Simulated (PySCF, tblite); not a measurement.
# C₇H₁₀B₂O: geometry, infrared bands and NMR shifts

Wanted: the infrared bands and NMR shifts of C₇H₁₀B₂O (`BOB/C=C\[C@@H](C#C)C=C`), by calculation.

Computed with tblite 0.8.0 and PySCF 2.14.0, with density-fitted response routines of our own, on a single molecule in the gas phase. Atoms count from 0, in the outputs and in this text.

## 1. The starting structure

20 atoms, charge 0, multiplicity 1; geometry from: force field or distance geometry start.

Bonds of the start (Å): B0–O1 1.46, O1–B2 1.45, B2–C3 1.57, C3–C4 1.34, C4–C5 1.52, C5–C6 1.48, C6–C7 1.20, C5–C8 1.50, C8–C9 1.34, B0–H10 1.18, B0–H11 1.17, B2–H12 1.19, C3–H13 1.10, C4–H14 1.08, C5–H15 1.12, C7–H16 1.06, C8–H17 1.09, C9–H18 1.08, C9–H19 1.09.

## 2. Relaxing the molecule with GFN2-xTB

The job: settings as JSON, then the geometry in Å.

```
{"job": {"kind": "relax", "xc": "GFN2-xTB", "basis": "xTB"}, "charge": 0, "multiplicity": 1}
B      3.697300     1.212300     1.179600
O      2.739600     0.773500     2.196200
B      1.473700     0.596400     1.519400
C      1.053600    -0.807900     0.944800
C     -0.100600    -1.090600     0.323600
C     -1.193000    -0.073700     0.038100
C     -0.754500     0.841400    -1.033200
C     -0.391900     1.591800    -1.900300
C     -2.461900    -0.766000    -0.364400
C     -3.200100    -1.452100     0.523100
H      3.854000     2.368200     0.989700
H      4.328300     0.420600     0.584300
H      0.722700     1.522800     1.449400
H      1.772200    -1.622000     1.091600
H     -0.254500    -2.103000    -0.019000
H     -1.395400     0.527100     0.966700
H     -0.083200     2.247500    -2.669000
H     -2.819000    -0.708900    -1.393400
H     -4.114300    -1.934400     0.211000
H     -2.878300    -1.532400     1.561600
```

Launch:

```
OMP_NUM_THREADS=1 python probes_run.py task.json out
```

One launch serves the whole session: the jobs run in the order shown.

The log of the run:

```text
step      E/eV     max force
  0    -721.41869    3.845
  1    -721.72307    2.503
  2    -721.80639    3.139
  3    -721.90078    2.262
  4    -721.91268    1.877
  5    -721.96776    0.573
  6    -721.99303    0.358
  7    -722.02259    0.501
  8    -722.05751    0.460
  9    -722.09660    0.498
 10    -722.13373    0.560
 11    -722.16706    0.615
 12    -722.20122    0.538
 13    -722.23287    0.414
 14    -722.25943    0.435
 15    -722.28025    0.315
 16    -722.29546    0.274
 17    -722.30617    0.207
 18    -722.31651    0.271
 19    -722.32752    0.290
 20    -722.33864    0.527
 21    -722.35005    0.252
 22    -722.36355    0.205
 23    -722.37207    0.284
 24    -722.38797    0.370
 25    -722.40613    0.371
 26    -722.43393    0.426
 27    -722.47374    0.659
 28    -722.53440    0.752
 29    -722.61747    0.860
 30    -722.60556    1.006
 31    -722.70546    0.427
 32    -722.73047    0.346
 33    -722.76452    0.478
 34    -722.79252    0.408
 35    -722.81952    0.395
 36    -722.83801    0.353
 37    -722.85349    0.282
 38    -722.86893    0.380
 39    -722.88637    0.324
 40    -722.90204    0.295
 41    -722.91853    0.283
 42    -722.93803    0.334
 43    -722.96188    0.495
 44    -722.98681    0.423
 45    -723.00738    0.470
 46    -723.01671    0.524
 47    -723.03339    0.288
 48    -723.04208    0.262
 49    -723.05204    0.193
 50    -723.05781    0.136
 51    -723.06209    0.126
 52    -723.06485    0.131
 53    -723.06628    0.089
 54    -723.06737    0.076
 55    -723.06868    0.073
 56    -723.06976    0.087
 57    -723.07072    0.090
 58    -723.07164    0.080
 59    -723.07269    0.081
 60    -723.07380    0.071
 61    -723.07484    0.078
 62    -723.07588    0.068
 63    -723.07713    0.076
 64    -723.07856    0.083
 65    -723.07978    0.070
 66    -723.08062    0.061
 67    -723.08128    0.052
 68    -723.08198    0.055
 69    -723.08264    0.053
 70    -723.08314    0.044
 71    -723.08353    0.049
 72    -723.08401    0.053
 73    -723.08460    0.057
 74    -723.08514    0.053
 75    -723.08557    0.054
 76    -723.08597    0.055
 77    -723.08641    0.044
 78    -723.08681    0.036
 79    -723.08709    0.038
 80    -723.08731    0.035
 81    -723.08757    0.040
 82    -723.08786    0.040
 83    -723.08812    0.033
 84    -723.08832    0.031
 85    -723.08853    0.033
 86    -723.08881    0.042
 87    -723.08914    0.041
 88    -723.08945    0.039
 89    -723.08976    0.041
 90    -723.09016    0.056
 91    -723.09077    0.064
 92    -723.09153    0.072
 93    -723.09220    0.062
 94    -723.09273    0.060
 95    -723.09325    0.058
 96    -723.09380    0.057
 97    -723.09432    0.057
 98    -723.09475    0.045
 99    -723.09512    0.046
100    -723.09555    0.062
101    -723.09621    0.085
102    -723.09717    0.083
103    -723.09817    0.063
104    -723.09883    0.073
105    -723.09960    0.114
106    -723.10036    0.178
107    -723.10182    0.125
108    -723.10329    0.100
109    -723.10524    0.114
110    -723.10612    0.197
111    -723.10726    0.093
112    -723.10840    0.084
113    -723.10918    0.069
114    -723.10977    0.055
115    -723.11025    0.054
116    -723.11084    0.051
117    -723.11189    0.076
118    -723.11292    0.094
119    -723.11427    0.088
120    -723.11556    0.083
121    -723.11734    0.106
122    -723.11852    0.088
123    -723.11980    0.118
124    -723.12075    0.098
125    -723.12211    0.108
126    -723.12396    0.091
127    -723.12516    0.091
128    -723.12600    0.059
129    -723.12661    0.050
130    -723.12721    0.043
131    -723.12786    0.078
132    -723.12836    0.059
133    -723.12881    0.065
134    -723.12936    0.051
135    -723.13011    0.047
136    -723.13073    0.076
137    -723.13128    0.078
138    -723.13174    0.071
139    -723.13217    0.064
140    -723.13268    0.055
141    -723.13323    0.074
142    -723.13396    0.111
143    -723.13488    0.127
144    -723.13595    0.133
145    -723.13665    0.085
146    -723.13724    0.078
147    -723.13750    0.040
148    -723.13773    0.045
149    -723.13792    0.034
150    -723.13825    0.035
151    -723.13852    0.036
152    -723.13875    0.028
153    -723.13888    0.033
154    -723.13897    0.025
155    -723.13905    0.025
156    -723.13913    0.037
157    -723.13920    0.035
158    -723.13927    0.023
159    -723.13934    0.019
160    -723.13940    0.024
161    -723.13945    0.034
162    -723.13950    0.027
163    -723.13955    0.016
164    -723.13959    0.015
165    -723.13962    0.014
166    -723.13965    0.018
167    -723.13969    0.022
168    -723.13974    0.019
169    -723.13981    0.018
170    -723.13991    0.029
171    -723.14006    0.035
172    -723.14025    0.034
173    -723.14047    0.034
174    -723.14070    0.039
175    -723.14093    0.038
176    -723.14113    0.027
177    -723.14125    0.022
178    -723.14132    0.024
179    -723.14140    0.027
180    -723.14153    0.031
181    -723.14175    0.034
182    -723.14202    0.039
183    -723.14226    0.036
184    -723.14250    0.056
185    -723.14280    0.048
186    -723.14337    0.054
187    -723.14447    0.064
188    -723.14581    0.078
189    -723.14708    0.084
190    -723.14803    0.082
191    -723.14876    0.176
192    -723.14963    0.101
193    -723.15046    0.036
194    -723.15144    0.111
195    -723.15200    0.116
196    -723.15263    0.142
197    -723.15355    0.052
198    -723.15426    0.223
199    -723.15521    0.061
200    -723.15640    0.078
201    -723.15752    0.214
202    -723.15602    0.357
203    -723.15769    0.423
204    -723.15938    0.240
205    -723.16087    0.124
206    -723.16128    0.107
207    -723.16229    0.064
208    -723.16350    0.096
209    -723.16484    0.142
210    -723.16523    0.146
211    -723.16617    0.149
212    -723.16671    0.152
213    -723.16752    0.109
214    -723.16837    0.208
215    -723.16813    0.224
216    -723.16966    0.075
217    -723.16991    0.073
218    -723.17028    0.078
219    -723.17055    0.083
220    -723.17076    0.068
221    -723.17091    0.034
222    -723.17097    0.057
223    -723.17104    0.030
224    -723.17108    0.038
225    -723.17113    0.022
226    -723.17117    0.016
227    -723.17120    0.016
228    -723.17123    0.019
229    -723.17126    0.015
230    -723.17130    0.013
231    -723.17133    0.012
232    -723.17136    0.012
233    -723.17139    0.015
234    -723.17143    0.015
235    -723.17145    0.013
236    -723.17148    0.013
237    -723.17150    0.012
238    -723.17152    0.011
239    -723.17153    0.008
```

Step by step: (not every step is listed)

```
step  energy from step 0 (eV)  largest force (eV/Å)
   0                   0.0000                3.8449
   1                  -0.3044                2.5033
   2                  -0.3877                3.1389
   3                  -0.4821                2.2623
   4                  -0.4940                1.8765
   5                  -0.5491                0.5728
   6                  -0.5743                0.3577
   7                  -0.6039                0.5011
   8                  -0.6388                0.4601
  30                  -1.1869                1.0061
  52                  -1.6462                0.1312
  74                  -1.6665                0.0532
  96                  -1.6751                0.0570
 118                  -1.6942                0.0938
 140                  -1.7140                0.0546
 162                  -1.7208                0.0273
 184                  -1.7238                0.0565
 206                  -1.7426                0.1075
 228                  -1.7525                0.0187
 234                  -1.7527                0.0151
 235                  -1.7528                0.0135
 236                  -1.7528                0.0127
 237                  -1.7528                0.0121
 238                  -1.7528                0.0112
 239                  -1.7528                0.0076
```

Distances of close pairs at the start and the end, largest changes first:

```
  bond  before (Å)  after (Å)  change (Å)
 B0–O1       1.464      1.294      -0.170
 O1–B2       1.446      1.305      -0.142
C5–H15       1.124      1.092      -0.032
 C8–C9       1.343      1.319      -0.024
 C5–C6       1.476      1.455      -0.021
B2–H12       1.195      1.181      -0.014
 C4–C5       1.520      1.506      -0.013
C9–H19       1.090      1.078      -0.012
```

The end geometry stands in the next job.

## 3. Vibrational analysis with GFN2-xTB

The job: settings as JSON, then the geometry in Å.

```
{"job": {"kind": "ir", "xc": "GFN2-xTB", "basis": "xTB"}, "charge": 0, "multiplicity": 1}
B      3.857013     0.721569     2.366256
O      2.664518     0.647821     1.870532
B      1.476157     0.552136     1.340410
C      1.275497    -0.408982     0.116280
C      0.181130    -0.606405    -0.617408
C     -1.148485     0.074155    -0.422412
C     -1.567677     0.668669    -1.682428
C     -1.909575     1.120095    -2.736601
C     -2.160087    -0.957728     0.010210
C     -2.747961    -0.956544     1.190477
H      4.610452     1.533337     1.955682
H      4.177382    -0.019074     3.229056
H      0.605586     1.189980     1.820071
H      2.148385    -0.990789    -0.167335
H      0.187836    -1.315101    -1.439516
H     -1.067604     0.856461     0.335086
H     -2.212514     1.540356    -3.648773
H     -2.373520    -1.727527    -0.719673
H     -3.457553    -1.715690     1.473245
H     -2.544127    -0.196060     1.926766
```

The log of the run:

```text
mode    cm-1     km/mol
  1      12.7      0.01
  2      42.0      0.06
  3      55.5      0.04
  4      91.1      0.16
  5     128.5      0.33
  6     140.7      0.43
  7     193.5      0.49
  8     207.6      0.15
  9     220.5      0.00
 10     321.8      0.19
 11     354.0      0.93
 12     378.6      0.41
 13     412.0      0.49
 14     470.5      4.84
 15     478.2      2.83
 16     573.3      8.26
 17     633.0      3.08
 18     656.1     15.70
 19     669.3     29.77
 20     733.9      6.36
 21     808.1     95.97
 22     879.7    110.49
 23     887.3      7.50
 24     894.2     15.84
 25     937.0      6.57
 26     948.3     47.21
 27     968.2      1.44
 28    1000.3      4.19
 29    1018.3     22.30
 30    1031.8      6.98
 31    1063.2     12.49
 32    1112.6     27.72
 33    1138.5    155.97
 34    1197.7      2.03
 35    1230.5      0.67
 36    1239.6      7.32
 37    1264.5      2.75
 38    1289.6      5.57
 39    1360.5      7.72
 40    1412.7      3.62
 41    1609.7    446.59
 42    1666.7     25.16
 43    1711.4     12.16
 44    2287.8     18.40
 45    2525.2    249.48
 46    2530.1    128.75
 47    2533.5    181.75
 48    2975.5     10.74
 49    3004.3     32.63
 50    3023.7     77.87
 51    3061.4     36.13
 52    3097.5     21.11
 53    3122.9     56.00
 54    3394.9      3.72
```

The strongest bands and the atoms that carry them (share of the mass-weighted mode):

```
cm⁻¹  km/mol                                  atoms
 808    96.0  H12 21 %, B2 20 %, H13 20 %, H14 19 %
 880   110.5            H11 31 %, H10 31 %, B0 23 %
1138   156.0  H12 35 %, B2 25 %, H11 13 %, H10 13 %
1610   446.6              O1 53 %, B0 21 %, B2 18 %
2525   249.5                     H12 69 %, H11 15 %
2530   128.8           H11 55 %, H12 23 %, H10 17 %
2534   181.8            H10 66 %, H11 23 %, B0 11 %
3024    77.9                     H14 66 %, H13 24 %
```

## 4. NMR shieldings: PBE0/pcSseg-1

The job, as its differences from that of step 3:

```diff
@@ -1,2 +1,2 @@
-{"job": {"kind": "ir", "xc": "GFN2-xTB", "basis": "xTB"}, "charge": 0, "multiplicity": 1}
+{"job": {"kind": "nmr", "xc": "PBE0", "basis": "pcSseg-1"}, "charge": 0, "multiplicity": 1}
 B      3.857013     0.721569     2.366256
```

Level: GIAO PBE0/pcSseg-1 NMR shielding, non-relativistic, gas phase.

The log of the run:

```text
coarse grid: 17064 points
cycle   1  E = -396.9173947870  dE =  1.408e+00  |g| = 6.978e-01  |ddm| = 4.093e+00
cycle   2  E = -396.8073871179  dE =  1.100e-01  |g| = 1.041e+00  |ddm| = 1.226e+00
cycle   3  E = -397.0124678925  dE = -2.051e-01  |g| = 1.826e-01  |ddm| = 7.397e-01
cycle   4  E = -397.0195369640  dE = -7.069e-03  |g| = 5.835e-02  |ddm| = 1.949e-01
cycle   5  E = -397.0200068641  dE = -4.699e-04  |g| = 4.229e-02  |ddm| = 7.112e-02
cycle   6  E = -397.0204282025  dE = -4.213e-04  |g| = 4.942e-03  |ddm| = 3.070e-02
cycle   7  E = -397.0204331277  dE = -4.925e-06  |g| = 2.328e-03  |ddm| = 5.577e-03
final grid: 165800 points
cycle   8  E = -397.0929767271  dE = -5.694e-05  |g| = 1.203e-02  |ddm| = 4.721e-02
cycle   9  E = -397.0929373680  dE =  3.936e-05  |g| = 1.864e-02  |ddm| = 2.109e-02
cycle  10  E = -397.0930074530  dE = -7.009e-05  |g| = 2.376e-03  |ddm| = 1.368e-02
cycle  11  E = -397.0930087605  dE = -1.307e-06  |g| = 6.900e-04  |ddm| = 2.322e-03
cycle  12  E = -397.0930088629  dE = -1.024e-07  |g| = 2.644e-04  |ddm| = 6.971e-04
cycle  13  E = -397.0930088781  dE = -1.528e-08  |g| = 7.931e-05  |ddm| = 2.525e-04
cycle  14  E = -397.0930088795  dE = -1.401e-09  |g| = 3.037e-05  |ddm| = 8.808e-05
cycle  15  E = -397.0930088798  dE = -2.317e-10  |g| = 6.975e-06  |ddm| = 2.864e-05
converged SCF energy = -397.0930088798

GIAO shielding tensors (ppm)
atom      isotropic    diamagn.    paramagn.     s11        s22        s33       span
  0 B       60.469     192.847    -132.378     15.366     54.798    111.244     95.878
  1 O       18.037     388.130    -370.093   -121.384     56.237    119.258    240.642
  2 B       67.114     198.332    -131.218     32.743     60.773    107.826     75.083
  3 C       50.217     257.657    -207.441    -54.410     49.306    155.754    210.164
  4 C       19.910     255.818    -235.908   -108.431     28.935    139.225    247.656
  5 C      144.424     237.417     -92.994    131.536    144.242    157.493     25.957
  6 C       98.806     265.337    -166.532     -0.843      0.328    296.932    297.775
  7 C      107.894     256.972    -149.078     36.866     44.015    242.801    205.936
  8 C       40.664     255.533    -214.869    -81.228     56.958    146.262    227.490
  9 C       63.908     252.697    -188.789    -45.801     77.376    160.148    205.949
 10 H       26.239      29.154      -2.915     25.821     26.190     26.706      0.885
 11 H       26.251      28.939      -2.689     25.833     26.210     26.709      0.875
 12 H       25.964      31.316      -5.352     23.764     25.249     28.879      5.115
 13 H       25.881      32.263      -6.382     23.539     24.850     29.255      5.717
 14 H       24.767      32.511      -7.743     21.603     23.875     28.824      7.221
 15 H       27.160      30.783      -3.623     24.801     25.839     30.840      6.038
 16 H       29.972      34.041      -4.069     24.962     25.139     39.814     14.852
 17 H       25.654      30.125      -4.471     23.496     24.827     28.640      5.144
 18 H       26.305      27.148      -0.843     23.760     25.160     29.994      6.234
 19 H       26.207      31.155      -4.947     22.923     25.348     30.352      7.429
```

It took 84 s on 1 thread of Arm Neoverse N1, shared host; peak memory 1.1 GiB.

The references, computed at this level on geometries of the same kind, shield at (ppm): 1H TMS 31.72, 13C TMS 186.9, 17O H2O 336.1, 11B BF3·OEt2 100.1. Their shielding less the atom's gives the shift. The references are single molecules in the gas phase, so shifts against H2O, NH3, PH3, H3PO4 or CFCl3 are not on the usual liquid scales and can be off by tens of ppm. Atoms listed in one row are averaged.

```
   atoms                           environment  σ (ppm)  δ (ppm)  δ scaled to CDCl3
      C4                             alkene CH     19.9    167.0              161.1
      C8                             alkene CH     40.7    146.3              140.8
      C3                             alkene CH     50.2    136.7              131.5
      C9                  terminal =CH2 carbon     63.9    123.0              118.1
      C6                         alkyne carbon     98.8     88.1               84.1
      C7                terminal alkyne carbon    107.9     79.0               75.2
      C5                        allylic sp3 CH    144.4     42.5               39.6
     H14              hydrogen on an alkene CH    24.77     6.95               6.66
     H17              hydrogen on an alkene CH    25.65     6.06               5.82
     H13              hydrogen on an alkene CH    25.88     5.84               5.61
     H12    hydrogen on a boron bonded to C, O    25.96     5.75                  –
     H19    hydrogen on a terminal =CH2 carbon    26.21     5.51               5.30
H10, H11       hydrogen on a boron bonded to O    26.24     5.47                  –
     H18    hydrogen on a terminal =CH2 carbon    26.30     5.41               5.21
     H15         hydrogen on an allylic sp3 CH    27.16     4.56               4.40
     H16  hydrogen on a terminal alkyne carbon    29.97     1.75               1.75
      B0                boron bonded to O, 2 H     60.5     39.6                  –
      B2               boron bonded to C, O, H     67.1     33.0                  –
      O1                  oxygen bonded to 2 B     18.0    318.0                  –
```

The scaled column applies a straight-line fit of computed shieldings to shifts measured in CDCl3 (root-mean-square error 0.16 ppm for H, 1.9 ppm for C).

Charges from the same density, by scheme (e):

```
atoms  Mulliken    IAO  Hirshfeld  ESP fit
   B0      0.24   0.16       0.19     0.35
   O1     -0.32  -0.30      -0.14    -0.22
   B2      0.43   0.25       0.19     0.36
   C3     -0.32  -0.30      -0.13    -0.33
   C4     -0.02  -0.07      -0.01    -0.25
   C5     -0.33  -0.13      -0.01     0.47
   C6      0.34  -0.02      -0.04    -0.20
   C7     -0.37  -0.25      -0.12    -0.36
   C8     -0.13  -0.12      -0.03    -0.25
   C9     -0.13  -0.31      -0.10    -0.41
```

Mayer bond orders: B0–O1 1.24, O1–B2 1.16, B2–C3 0.99, C3–C4 1.90, C4–C5 1.00, C5–C6 0.95, C6–C7 2.56, C5–C8 0.98, C8–C9 1.99.

## 5. What came out

```
                                                              quantity                                                     value
                             strongest single infrared mode (GFN2-xTB)                                     1610 cm⁻¹, 447 km/mol
                                          zero-point energy (GFN2-xTB)                                             92.9 kcal/mol
                                13C shifts against TMS (PBE0/pcSseg-1)          167.0, 146.3, 136.7, 123.0, 88.1, 79.0, 42.5 ppm
1H shifts against TMS (PBE0/pcSseg-1, means over atoms taken as alike)  6.95, 6.06, 5.84, 5.75, 5.51, 5.47, 5.41, 4.56, 1.75 ppm
                           11B shifts against BF3·OEt2 (PBE0/pcSseg-1)                                            39.6, 33.0 ppm
                                17O shifts against H2O (PBE0/pcSseg-1)                                                 318.0 ppm
```

In words: The optimisation took 239 steps and gained 1.753 eV; among the close pairs (by a distance rule), B0–O1 changed most, from 1.464 to 1.294 Å. No mode is imaginary among the 54: a minimum at this level. The strongest single mode, at 1610 cm⁻¹, moves mainly O1. Unscaled tight-binding wavenumbers are off by several per cent, some by more. Its intensities can rank the bands wrongly. At PBE0/pcSseg-1: The widest tensor belongs to C6: span 298 ppm, with a paramagnetic part of -167 ppm.
